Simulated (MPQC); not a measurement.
# CTeS (Carbon sulfide Telluride): PBE0/3-21G

What is the vertical ionisation energy of CTeS (Carbon sulfide Telluride) at PBE0/3-21G? 

The calculation is run with MPQC 2.3.1.

4 further runs of the same task are left out: 3 that didn't finish, 1 set aside as unsound or not needed.

## (1) The molecule

CTeS: 3 atoms, total charge 0, spin state singlet. As SMILES, `S=C=[Te]`. The shape comes from GFN2-xTB, which is rough for such elements, and wasn't checked as a minimum.

Bond lengths: S1–C2 1.552 Å, C2–Te3 1.904 Å. Angles: S1–C2–Te3 179.9°.

## (2) A single-point energy at PBE0/3-21G

mol.in

```
% CSTe
molecule<Molecule>: (
  symmetry = c1
  unit = angstrom
  { atoms geometry } = {
    S  [ 1.302860     0.681650     0.790390 ]
    C  [ 0.092070     0.046960     0.055760 ]
    Te [ -1.394930    -0.728610    -0.846150 ]
  }
)
basis<GaussianBasisSet>: (
  name = "3-21G"
  molecule = $:molecule
  basisdir = "."
  puream = yes
)
mpqc: (
  checkpoint = no
  savestate = no
  restart = no
  do_energy = yes
  do_gradient = no
  optimize = no
  mole<CLKS>: (
    molecule = $:molecule
    basis = $:basis
    total_charge = 0
    memory = 1000000000
    print_evals = yes
    maxiter = 80
    functional<SumDenFunctional>: (
      a0 = 0.25
      coefs = [ 0.75 1 ]
      funcs: [ <PBEXFunctional>: () <PBECFunctional>: () ]
    )
    integrator<RadialAngularIntegrator>: ( grid = fine )
  )
)
```

The basis set 3-21G is read from a file made from the Basis Set Exchange's data (not shown).

On the command line:

```console
$ mpqc mol.in > mol.out
```

The program printed:

```text
MPQC: Massively Parallel Quantum Chemistry
[...]
  CLSCF::init: total charge = 0
[...]
  nbasis = 53
[...]
  WARNING: BeckeIntegrationWeight usually uses the atomic maximum
           probability radius, however this is not available for
[...]
  Integrated electron density error = -0.001020883646
  iter     1 energy = -7009.2901620958 delta = 3.76790e-01
[...]
  Integrated electron density error = 0.000002572250
  iter    11 energy = -7018.8494385320 delta = 3.52334e-04
  Integrated electron density error = 0.000001874928
  iter    12 energy = -7018.8494445977 delta = 2.21713e-05
  Integrated electron density error = 0.000001875028
  iter    13 energy = -7018.8494446623 delta = 1.23433e-05
  Integrated electron density error = 0.000001875037
  iter    14 energy = -7018.8494446644 delta = 1.24305e-06
[...]
  LUMO is    38   A =  -0.078482
  total scf energy = -7018.8494446644
Value of the MolecularEnergy: -7018.8494446644
[...]
        symmetry = c1
[...]
```

It took 5.1 s on 1 thread of Arm Neoverse V2, shared host; peak memory 0.11 GiB.

## (3) The doublet cation at the same level

job.in

```
molecule<Molecule>: (
  symmetry = c1
  unit = angstrom
  { atoms geometry } = {
    S  [ 1.302860     0.681650     0.790390 ]
    C  [ 0.092070     0.046960     0.055760 ]
    Te [ -1.394930    -0.728610    -0.846150 ]
  }
)
basis<GaussianBasisSet>: (
  name = "3-21G"
  molecule = $:molecule
  basisdir = "."
  puream = yes
)
mpqc: (
  checkpoint = no
  savestate = no
  restart = no
  do_energy = yes
  do_gradient = no
  optimize = no
  mole<UKS>: (
    molecule = $:molecule
    basis = $:basis
    total_charge = 1
    multiplicity = 2
    memory = 1000000000
    print_evals = yes
    maxiter = 80
    functional<SumDenFunctional>: (
      a0 = 0.25
      coefs = [ 0.75 1 ]
      funcs: [ <PBEXFunctional>: () <PBECFunctional>: () ]
    )
    integrator<RadialAngularIntegrator>: ( grid = fine )
  )
)
```

The basis set 3-21G is read from a file made from the Basis Set Exchange's data (not shown).

On the command line:

```console
$ mpqc job.in > job.out
```

The program printed:

```text
MPQC: Massively Parallel Quantum Chemistry
[...]
  USCF::init: total charge = 1
[...]
  WARNING: BeckeIntegrationWeight usually uses the atomic maximum
           probability radius, however this is not available for
[...]
  Integrated electron density error = -0.000763847351
  iter     1 energy = -7008.4986707713 delta = 3.73360e-01
[...]
  Integrated electron density error = 0.000001861945
  iter    23 energy = -7018.5177080077 delta = 6.16405e-06
  Integrated electron density error = 0.000001861953
  iter    24 energy = -7018.5177080011 delta = 4.46166e-06
  Integrated electron density error = 0.000001861983
  iter    25 energy = -7018.5177080173 delta = 2.13615e-06
  Integrated electron density error = 0.000001861993
  iter    26 energy = -7018.5177080313 delta = 1.05370e-06
[...]
  <S^2>      = 0.776972
  total scf energy = -7018.5177080313
Value of the MolecularEnergy: -7018.5177080313
[...]
        symmetry = c1
[...]
        nbasis = 53
[...]
      nalpha = 37
      nbeta = 36
[...]
```

Wall time 17 s (1 thread of Arm Neoverse V2, shared host); peak memory 0.16 GiB.

## (4) Outcome

At PBE0/3-21G:

| quantity | value |
| --- | --- |
| singlet CTeS: total energy | -7018.84944 Eh |
| singlet CTeS: HOMO energy | -6.93 eV |
| singlet CTeS: LUMO energy | -2.14 eV |
| singlet CTeS: HOMO–LUMO gap | 4.80 eV |
| doublet cation: total energy | -7018.51771 Eh |
| doublet cation: ⟨S²⟩ | 0.777 |
| vertical ionisation energy (to the doublet cation) | 9.027 eV |

**Reading.** The vertical ionisation energy comes to 9.03 eV (208 kcal/mol). −ε(HOMO) before ionisation, 6.93 eV, is 2.09 eV below this ionisation energy. Relativity is left out (singlet CTeS) although the molecule holds a heavy atom. Relativity is left out (doublet cation) although the molecule holds a heavy atom.
